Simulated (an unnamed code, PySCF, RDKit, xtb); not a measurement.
# C3H9OTa: ranking a sample of isomers

A sample of isomers of C3H9OTa is drawn. Aim: find which of them has the lowest free energy at 298.15 K, then its properties. The sample is small against all isomers, and the most stable one of this formula need not be in it. One structure proposed beforehand is put among the starts (marked given), to see whether the search confirms or beats it.

The funnel: GFN2-xTB relaxations, single points with a density functional, relaxations at PBE0-D4/def2-SVP, harmonic vibrations (at GFN2-xTB), and a last energy at a higher level. All values are calculated.

1 further run of the same task is left out (set aside as unsound or not needed).

### 1 Drawing up candidates

Isomers were drawn by moving bonds and hydrogen atoms under normal valences; this is a sample, not all of them. O–O, O–halogen and N–halogen bonds and N–N–N chains are not drawn. That gives 1 candidate.

```tsv
label	SMILES	spin
c036	[CH3][Ta]([CH3])([CH3])=[O]	singlet
```

Candidates are built by distance geometry, with a force field where one applies, in up to four conformers (letters a to d). 6 more come from a given structure, shaken or with two atoms exchanged.

### 2 Cheap relaxation of all starts

All 8 starts are relaxed the same way. One of them, c123 (given structure with two atoms exchanged), in full:

start.xyz

```xyz
14
c123
C     -1.866500     0.876200     0.305100
C      1.564700     0.437500     1.329500
C      0.741100     1.631500    -1.758900
O      0.220800    -1.690600    -1.306500
Ta     0.165900     0.381500    -0.416900
H     -2.603300     0.091200     0.087500
H     -1.865500     1.127200     1.387400
H     -2.228900     1.841500    -0.252300
H      2.397100     1.201800     1.193800
H      1.043000     0.714800     2.285400
H      2.045300    -0.565400     1.497200
H     -0.863200    -2.104100    -1.235400
H      0.786000    -2.327500    -0.743400
H      0.450600    -1.644700    -2.343700
```

Started as:

```console
$ xtb start.xyz --gfn 2 --opt --uhf 2
```

What it wrote, cut to the lines that bear on the results:

```text
* xtb version 6.7.1
[...]
          :  # basis functions                  35          :
[...]
          :  # electrons                        32          :
[...]
          :  Hamiltonian                  GFN2-xTB          :
[...]
          :  net charge                          0          :
          :  unpaired electrons                  2          :
[...]
   *** convergence criteria satisfied after 29 iterations ***
[...]
   *** GEOMETRY OPTIMIZATION CONVERGED AFTER 63 ITERATIONS ***
[...]
   *** convergence criteria satisfied after 3 iterations ***
[...]
         ::                     SUMMARY                     ::
         :::::::::::::::::::::::::::::::::::::::::::::::::::::
         :: total energy             -16.680400464204 Eh    ::
         :: gradient norm              0.000801557474 Eh/a0 ::
         :: HOMO-LUMO gap              1.456859798137 eV    ::
         ::.................................................::
         :: SCC energy               -16.838240449882 Eh    ::
         :: -> isotropic ES            0.030862535584 Eh    ::
         :: -> anisotropic ES          0.000108036590 Eh    ::
         :: -> anisotropic XC          0.000161535571 Eh    ::
         :: -> dispersion             -0.007412614205 Eh    ::
         :: repulsion energy           0.157839985678 Eh    ::
         :: add. restraining           0.000000000000 Eh    ::
         :: total charge              -0.000000000069 e     ::
         :::::::::::::::::::::::::::::::::::::::::::::::::::::
[...]
        17        1.0243           -0.3355333              -9.1303 (HOMO)
        18                         -0.2819947              -7.6735 (LUMO)
[...]
     #   Z          covCN         q      C6AA      α(0)
     1   6 C        3.576    -0.187    25.044     7.272
     2   6 C        3.574    -0.196    25.260     7.306
     3   6 C        0.833    -0.214    41.989    10.799
     4   8 O        1.692    -0.507    23.034     6.480
     5  73 Ta       3.391     0.467   209.631    22.776
     6   1 H        0.925     0.033     2.540     2.492
     7   1 H        0.925     0.018     2.767     2.601
     8   1 H        0.925     0.034     2.524     2.484
     9   1 H        0.925     0.030     2.593     2.518
    10   1 H        0.925     0.016     2.793     2.614
    11   1 H        0.924     0.025     2.656     2.549
    12   1 H        0.870    -0.168     8.727     4.626
    13   1 H        0.805     0.324     0.654     1.270
    14   1 H        0.805     0.325     0.651     1.268
[...]
     #   Z sym  total        # sym  WBO       # sym  WBO       # sym  WBO
 ---------------------------------------------------------------------------
     1   6 C    3.944 --     8 H    0.961     7 H    0.960     6 H    0.959
                             5 Ta   0.908
     2   6 C    3.932 --     9 H    0.961    10 H    0.957    11 H    0.957
                             5 Ta   0.887
     3   6 C    2.214 --     5 Ta   2.052
     4   8 O    2.026 --    13 H    0.888    14 H    0.887     5 Ta   0.214
     5  73 Ta   5.093 --     3 C    2.052     1 C    0.908     2 C    0.887
                            12 H    0.797     4 O    0.214
     6   1 H    0.996 --     1 C    0.959
     7   1 H    0.998 --     1 C    0.960
     8   1 H    0.997 --     1 C    0.961
     9   1 H    0.998 --     2 C    0.961
    10   1 H    1.000 --     2 C    0.957
[...]
molecular dipole:
                 x           y           z       tot (Debye)
 q only:        0.704      -0.562      -0.477
   full:        0.430      -0.553       0.964       3.027
molecular quadrupole (traceless):
[...]
          | TOTAL ENERGY              -16.680400464204 Eh   |
          | GRADIENT NORM               0.000801557474 Eh/α |
          | HOMO-LUMO GAP               1.456859798137 eV   |
           -------------------------------------------------
[...]
```

### 3 What the search left

8 of the 8 relaxations converged; the search merged 4 into others by its test of bonds and energy. 4 distinct structures remain:

```tsv
label	start	SMILES after	spin	energy (kcal/mol)	note
c324	altered	[CH3][C]1([CH3])[O][TaH3]1 ‡	singlet	0.0	
c483	altered	[CH3][Ta]([CH3])([CH3])=[O]	singlet	35.7	
c490	altered	[CH3][Ta]([CH3])([CH3])=[O]	triplet	83.4	
c123	altered	[C][TaH]([CH3])[CH3].[OH2] ‡	triplet	174.7	loosely bound
```

‡ marks the bonded skeleton alone, with all bonds drawn single: no Lewis structure was assigned that passes a check against the bond lengths.

GFN2-xTB has no spin polarisation, so it can't rank spin states and is rough for open shells.

### 4 Single points on the low minima

A choice of the minima (the low ones first, few conformers of a pattern, up to a cap) and the lowest that fell apart get a single point at r2SCAN-D4/def2-SVP on the tight-binding geometry. Some singlets are also tried as triplets at the same geometry (label ending in t). The first, c483:

input.yaml

```yaml
crystal:
  periodic: [false, false, false]
  atoms:
    - {symbol: C, position_ang: [-1.826583, 0.935690, 0.188228]}
    - {symbol: C, position_ang: [1.777023, 0.599630, 1.340203]}
    - {symbol: C, position_ang: [0.428485, -1.688985, -1.375746]}
    - {symbol: O, position_ang: [0.788632, 1.492356, -1.579105]}
    - {symbol: Ta, position_ang: [0.303483, 0.358589, -0.382745]}
    - {symbol: H, position_ang: [-2.497502, 0.073704, 0.122739]}
    - {symbol: H, position_ang: [-1.871780, 1.311527, 1.214644]}
    - {symbol: H, position_ang: [-2.233692, 1.713074, -0.457230]}
    - {symbol: H, position_ang: [2.475987, 1.419152, 1.170757]}
    - {symbol: H, position_ang: [1.258667, 0.803370, 2.282320]}
    - {symbol: H, position_ang: [2.371010, -0.308488, 1.480398]}
    - {symbol: H, position_ang: [-0.569721, -2.105149, -1.540714]}
    - {symbol: H, position_ang: [0.983826, -2.398084, -0.754017]}
    - {symbol: H, position_ang: [0.924145, -1.647992, -2.345675]}
basis:
  gaussian:
    orbitals: def2-SVP
magnetization:
  spin_polarized: false
  initial_magnetization: 0
hamiltonian:
  xc: r2scan
  dispersion: d4
scf:
  lower_state_search: "off"
output:
  orbitals: {seedname: orbitals}
```

Started as:

```console
$ dft run input.yaml --threads 2 --pin off --max-ram 6090MiB --events-out events.jsonl --progress --plain --runs-dir runs
```

What it wrote, cut to the lines that bear on the results:

```text
Warning: RAYON_NUM_THREADS=2 ignored (pool sized by the plan → 2); use --threads N
Functional definition: r2SCAN
  name "r2SCAN"
[...]
1443 factors; their error is unknown
[...]
mean field -6851.65635149 eV, -251.7937266979 hartree, gradient 8.1e-6 eV, S^2 0.000000; 0 other end points of the search recorded, 0 dependent functions left out
reference -6851.65637046 eV, -251.7937273950 hartree; 24, 24 occupied and 109, 109 virtual orbitals, 1443 factors
Total energy: -6851.72392306 eV, -251.7962099073 hartree
Checks for a lower state left out: stability, starts, cluster_reference, orbital_swaps, neighbouring_geometries, increment
```

Wall time 2.4 s (2 threads of Oxide Virtual Turin-like (Zen 5), shared host); peak memory 0.17 GiB.

Relative energies in kcal/mol, each column from its lowest structure that stays in one piece:

```tsv
label	SMILES	spin	GFN2-xTB	r2SCAN-D4/def2-SVP
c483	[CH3][Ta]([CH3])([CH3])=[O]	singlet	35.7	0.0
c324	[CH3][C]1([CH3])[O][TaH3]1 ‡	singlet	0.0	70.3
c490	[CH3][Ta]([CH3])([CH3])=[O]	triplet	83.4	80.8
c324t	[CH3][C]1([CH3])[O][TaH3]1 ‡	triplet	–	111.9
c123	[C][TaH]([CH3])[CH3].[OH2] ‡	triplet	174.7	168.2
```

‡ marks the bonded skeleton alone, with all bonds drawn single: no Lewis structure was assigned that passes a check against the bond lengths.

### 5 Relaxing the best candidates

3 candidates are relaxed at PBE0-D4/def2-SVP (chosen among the lowest in one piece, with other spins of them). The first, c483:

input.yaml

```yaml
crystal:
  periodic: [false, false, false]
  atoms:
    - symbol: C
      position_ang: [-1.826583, 0.935690, 0.188228]
    - symbol: C
      position_ang: [1.777023, 0.599630, 1.340203]
    - symbol: C
      position_ang: [0.428485, -1.688985, -1.375746]
    - symbol: O
      position_ang: [0.788632, 1.492356, -1.579105]
    - symbol: Ta
      position_ang: [0.303483, 0.358589, -0.382745]
    - symbol: H
      position_ang: [-2.497502, 0.073704, 0.122739]
    - symbol: H
      position_ang: [-1.871780, 1.311527, 1.214644]
    - symbol: H
      position_ang: [-2.233692, 1.713074, -0.457230]
    - symbol: H
      position_ang: [2.475987, 1.419152, 1.170757]
    - symbol: H
      position_ang: [1.258667, 0.803370, 2.282320]
    - symbol: H
      position_ang: [2.371010, -0.308488, 1.480398]
    - symbol: H
      position_ang: [-0.569721, -2.105149, -1.540714]
    - symbol: H
      position_ang: [0.983826, -2.398084, -0.754017]
    - symbol: H
      position_ang: [0.924145, -1.647992, -2.345675]
basis:
  gaussian:
    orbitals: def2-SVP
hamiltonian:
  xc: {name: PBE0}
  dispersion: d4
scf:
  lower_state_search: off
relax:
  f_tol: 0.006
```

Started as:

```console
$ dft run input.yaml --threads 2 --pin off --max-ram 6090MiB --events-out events.jsonl --progress --plain --runs-dir runs
```

What it wrote, cut to the lines that bear on the results:

```text
Warning: RAYON_NUM_THREADS=2 ignored (pool sized by the plan → 2); use --threads N
[...]
Functional definition: PBE0
  name "PBE0"
[...]
1466 factors; integrals over basis functions are off by at most 3.1e-4 eV
[...]
mean field -6847.19908590 eV, -251.6299252085 hartree, gradient 2.5e-6 eV, S^2 0.000000; 0 other end points of the search recorded, 0 dependent functions left out
[...]
reference -6847.19913055 eV, -251.6299268493 hartree; 24, 24 occupied and 109, 109 virtual orbitals, 1466 factors
relax step   1: F+E_penalty+E_count = -6847.41939690 eV  Δ(F+E_penalty+E_count) = +0.000e0 eV  max|allowed force component| = 1.502e0 eV/Å  Δτ_max = 0.0000 Å  (17 SCF iters, accepted)
[...]
relax step   8: F+E_penalty+E_count = -6847.75979087 eV  Δ(F+E_penalty+E_count) = -4.571e-3 eV  max|allowed force component| = 7.674e-3 eV/Å  Δτ_max = 0.0785 Å  (20 SCF iters, accepted)
[...]
Atom 5 at    -2.141733     0.166526     0.890051 Å, force    -0.000094    -0.000501    -0.000310 eV/Å
Atom 6 at    -1.669473     1.885590     0.757845 Å, force     0.000246     0.000499    -0.001192 eV/Å
Atom 7 at    -2.364163     1.054948    -0.648400 Å, force    -0.000120    -0.000235    -0.000192 eV/Å
Atom 8 at     1.860587     1.565112     1.566333 Å, force    -0.000743     0.000564     0.000043 eV/Å
Atom 9 at     1.392785    -0.071546     2.121259 Å, force    -0.000505    -0.000125    -0.000504 eV/Å
Atom 10 at     2.705631     0.141526     0.926847 Å, force     0.000544     0.000224    -0.000870 eV/Å
Atom 11 at    -0.434362    -1.667378    -2.081056 Å, force     0.000711     0.000537     0.000055 eV/Å
Atom 12 at     0.178037    -2.397136    -0.568271 Å, force     0.000225    -0.000132     0.000176 eV/Å
Atom 13 at     1.315395    -1.790419    -1.810810 Å, force     0.000335    -0.000051     0.000468 eV/Å
Dipole moment:    -0.194577    -0.445263     0.472883 e Å
Checks for a lower state left out: stability, starts, cluster_reference, orbital_swaps, neighbouring_geometries, increment
```

It took 87 s on 2 threads of Oxide Virtual Turin-like (Zen 5), shared host; peak memory 0.33 GiB.

Energy change by step (eV): 0.0000, -0.1414, -0.3131, -0.3272, -0.3309, -0.3358, -0.3062, -0.3404, -0.3421, -0.3462, -0.3491, -0.3286, -0.3512, -0.3512, -0.3521, -0.3536, -0.3542, -0.3550, -0.3557, -0.3558, -0.3565, -0.3567, -0.3569, -0.3569, -0.3571, -0.3572, -0.3572, -0.3531, -0.3573.

After the run. Bond lengths: C1–Ta5 2.157 Å, C2–Ta5 2.157 Å, C3–Ta5 2.157 Å, O4–Ta5 1.715 Å, C1–H6 1.106 Å, C1–H7 1.106 Å, C1–H8 1.103 Å, C2–H9 1.103 Å, C2–H10 1.106 Å, C2–H11 1.106 Å, C3–H12 1.106 Å, C3–H13 1.106 Å, C3–H14 1.103 Å. Some angles: C1–Ta5–C2 112.4°, C1–Ta5–C3 112.4°, C1–Ta5–O4 106.4°, C2–Ta5–C3 112.4°, C2–Ta5–O4 106.4°, C3–Ta5–O4 106.4°, Ta5–C1–H6 111.1°, Ta5–C1–H7 110.2°, Ta5–C1–H8 112.3°, Ta5–C2–H9 112.3°.

### 6 The relaxed candidates

```tsv
label	spin	r2SCAN-D4/def2-SVP (kcal/mol)	PBE0-D4/def2-SVP, relaxed (kcal/mol)	time	note
c483	singlet	0.0	0.0	87 s	
c324	singlet	70.3	62.2	50 s	
c490	triplet	80.8	75.6	3.9 min	rearranged to [CH3].[CH3][Ta]([CH3])[O] ‡
```

‡ marks the bonded skeleton alone, with all bonds drawn single: no Lewis structure was assigned that passes a check against the bond lengths.

c483: Bond lengths: C1–Ta5 2.157 Å, C2–Ta5 2.157 Å, C3–Ta5 2.157 Å, O4–Ta5 1.715 Å, C1–H6 1.106 Å, C1–H7 1.106 Å, C1–H8 1.103 Å, C2–H9 1.103 Å, C2–H10 1.106 Å, C2–H11 1.106 Å, C3–H12 1.106 Å, C3–H13 1.106 Å, C3–H14 1.103 Å. Some angles: C1–Ta5–C2 112.4°, C1–Ta5–C3 112.4°, C1–Ta5–O4 106.4°, C2–Ta5–C3 112.4°, C2–Ta5–O4 106.4°, C3–Ta5–O4 106.4°, Ta5–C1–H6 111.1°, Ta5–C1–H7 110.2°, Ta5–C1–H8 112.3°, Ta5–C2–H9 112.3°.

c324: Bond lengths: C1–C3 1.501 Å, C2–C3 1.501 Å, C3–O4 1.412 Å, C3–Ta5 2.077 Å, O4–Ta5 1.893 Å, C1–H6 1.104 Å, C1–H7 1.099 Å, C1–H8 1.105 Å, C2–H9 1.105 Å, C2–H10 1.099 Å, C2–H11 1.104 Å, Ta5–H12 1.774 Å, Ta5–H13 1.782 Å, Ta5–H14 1.782 Å. Some angles: C1–C3–C2 118.5°, C1–C3–O4 113.8°, C1–C3–Ta5 117.6°, C2–C3–O4 113.8°, C2–C3–Ta5 117.7°, O4–C3–Ta5 62.3°, C3–O4–Ta5 76.3°, C3–Ta5–O4 41.3°, C3–C1–H6 111.6°, C3–C1–H7 110.5°.

c490: Bond lengths: C1–Ta5 2.685 Å, C2–Ta5 2.163 Å, C3–Ta5 2.187 Å, O4–Ta5 1.716 Å, C1–H6 1.092 Å, C1–H7 1.094 Å, C1–H8 1.096 Å, C2–H9 1.111 Å, C2–H10 1.104 Å, C2–H11 1.101 Å, C3–H12 1.106 Å, C3–H13 1.108 Å, C3–H14 1.102 Å. Some angles: C1–Ta5–C2 153.9°, C1–Ta5–C3 73.6°, C1–Ta5–O4 94.7°, C2–Ta5–C3 109.6°, C2–Ta5–O4 107.9°, C3–Ta5–O4 108.9°, Ta5–C1–H6 112.9°, Ta5–C1–H7 97.5°, Ta5–C1–H8 80.4°, Ta5–C2–H9 105.8°.

### 7 Harmonic analysis of the finalists

In this search the thermal terms come from GFN2-xTB at its own nearest minimum. The first, c483:

start.xyz

```xyz
14
c483
C     -1.693236     0.921442     0.217368
C      1.716399     0.519709     1.244175
C      0.352884    -1.593843    -1.308331
O      0.792857     1.474905    -1.569495
Ta     0.300372     0.348956    -0.373458
H     -2.141733     0.166526     0.890051
H     -1.669473     1.885590     0.757845
H     -2.364163     1.054948    -0.648400
H      1.860587     1.565112     1.566333
H      1.392785    -0.071546     2.121259
H      2.705631     0.141526     0.926847
H     -0.434362    -1.667378    -2.081056
H      0.178037    -2.397136    -0.568271
H      1.315395    -1.790419    -1.810810
```

Started as:

```console
$ xtb start.xyz --gfn 2 --ohess tight
```

What it wrote, cut to the lines that bear on the results:

```text
* xtb version 6.7.1
[...]
          :  # basis functions                  35          :
[...]
          :  # electrons                        32          :
[...]
          :  Hamiltonian                  GFN2-xTB          :
[...]
          :  net charge                          0          :
          :  unpaired electrons                  0          :
[...]
   *** convergence criteria satisfied after 13 iterations ***
[...]
   *** GEOMETRY OPTIMIZATION CONVERGED AFTER 10 ITERATIONS ***
[...]
   *** convergence criteria satisfied after 3 iterations ***
[...]
         ::                     SUMMARY                     ::
         :::::::::::::::::::::::::::::::::::::::::::::::::::::
         :: total energy             -16.901958577346 Eh    ::
         :: gradient norm              0.000064366507 Eh/a0 ::
         :: HOMO-LUMO gap              2.609082021153 eV    ::
         ::.................................................::
         :: SCC energy               -17.077473589708 Eh    ::
         :: -> isotropic ES            0.054507389538 Eh    ::
         :: -> anisotropic ES          0.007456729471 Eh    ::
         :: -> anisotropic XC          0.004503870565 Eh    ::
         :: -> dispersion             -0.006969031607 Eh    ::
         :: repulsion energy           0.175515012362 Eh    ::
         :: add. restraining           0.000000000000 Eh    ::
         :: total charge               0.000000000000 e     ::
         :::::::::::::::::::::::::::::::::::::::::::::::::::::
[...]
        16        2.0000           -0.3843322             -10.4582 (HOMO)
        17                         -0.2884502              -7.8491 (LUMO)
[...]
molecular dipole:
                 x           y           z       tot (Debye)
 q only:       -0.383      -0.876       0.930
   full:       -0.704      -1.609       1.708       6.227
molecular quadrupole (traceless):
[...]
          | TOTAL ENERGY              -16.901958577350 Eh   |
          | TOTAL ENTHALPY            -16.786471525888 Eh   |
          | TOTAL FREE ENERGY         -16.833454989369 Eh   |
          | GRADIENT NORM               0.000064347654 Eh/α |
[...]
```

### 8 Thermal terms of the finalists

As xtb prints them, at 298.15 K, with its own treatment of low modes:

```tsv
label	SMILES	spin	lowest mode (cm⁻¹)	zero-point (kcal/mol)	G − E (kcal/mol)
c483	[CH3][Ta]([CH3])([CH3])=[O]	singlet	23i	65.5	43.0
c324	[CH3][C]1([CH3])[O][TaH3]1 ‡	singlet	114	61.8	40.8
c490	[CH3].[CH3][Ta]([CH3])[O] ‡	triplet	38	64.7	40.5
```

‡ marks the bonded skeleton alone, with all bonds drawn single: no Lewis structure was assigned that passes a check against the bond lengths.

c483 keeps an imaginary mode, a small one that points to a nearly free motion; the harmonic terms are rough for it.

### 9 The final energy

Single points at CCSD(T)/def2-SVP + MP2/def2-TZVPP - MP2/def2-SVP on the refined geometries decide the order.

c483, CCSD(T)/def2-SVP:

input.yaml

```yaml
crystal:
  periodic: [false, false, false]
  atoms:
    - symbol: C
      position_ang: [-1.693236, 0.921442, 0.217368]
    - symbol: C
      position_ang: [1.716399, 0.519709, 1.244175]
    - symbol: C
      position_ang: [0.352884, -1.593843, -1.308331]
    - symbol: O
      position_ang: [0.792857, 1.474905, -1.569495]
    - symbol: Ta
      position_ang: [0.300372, 0.348956, -0.373458]
    - symbol: H
      position_ang: [-2.141733, 0.166526, 0.890051]
    - symbol: H
      position_ang: [-1.669473, 1.885590, 0.757845]
    - symbol: H
      position_ang: [-2.364163, 1.054948, -0.648400]
    - symbol: H
      position_ang: [1.860587, 1.565112, 1.566333]
    - symbol: H
      position_ang: [1.392785, -0.071546, 2.121259]
    - symbol: H
      position_ang: [2.705631, 0.141526, 0.926847]
    - symbol: H
      position_ang: [-0.434362, -1.667378, -2.081056]
    - symbol: H
      position_ang: [0.178037, -2.397136, -0.568271]
    - symbol: H
      position_ang: [1.315395, -1.790419, -1.810810]
basis:
  gaussian: {orbitals: def2-SVP}
correlation: {method: ccsd_t, frozen_orbitals: {Ta: 0, C: 1, O: 1, H: 0}}
```

Started as:

```console
$ dft run input.yaml --threads 2 --pin off --max-ram 6090MiB --events-out events.jsonl --progress --plain --runs-dir runs
```

What it wrote, cut to the lines that bear on the results:

```text
Warning: RAYON_NUM_THREADS=2 ignored (pool sized by the plan → 2); use --threads N
Functional definition: HF
  name "HF"
[...]
1355 factors; integrals over basis functions are off by at most 1.1e-3 eV
[...]
mean field -6802.11266041 eV, -249.9730296324 hartree, gradient 1.9e-6 eV, S^2 0.000000; 0 other end points of the search recorded, 0 dependent functions left out
4 core orbitals not correlated: weight in the atoms' cores, before any rotation towards them, 1.000 or more for the frozen orbitals, at most 0.000 for the correlated occupied ones
reference -6802.11266041 eV, -249.9730296324 hartree; 20, 20 occupied and 109, 109 virtual orbitals, 1355 factors
second order -25.66401774 eV of doubles, -0.00000000 eV of singles
cycle   1  -24.99708702 eV  change    6.7e-1 eV  update   2.2e-1
[...]
cycle  10  -26.28768228 eV  change   -2.5e-5 eV  update   4.2e-5
perturbative correction -1.06171393 eV, -0.0390172674 hartree
Total energy: -6829.46205662 eV, -250.9781014053 hartree
```

Wall time 38 s (2 threads of Oxide Virtual Turin-like (Zen 5), shared host); peak memory 1.1 GiB.

(Continued in part 2 of 2.)
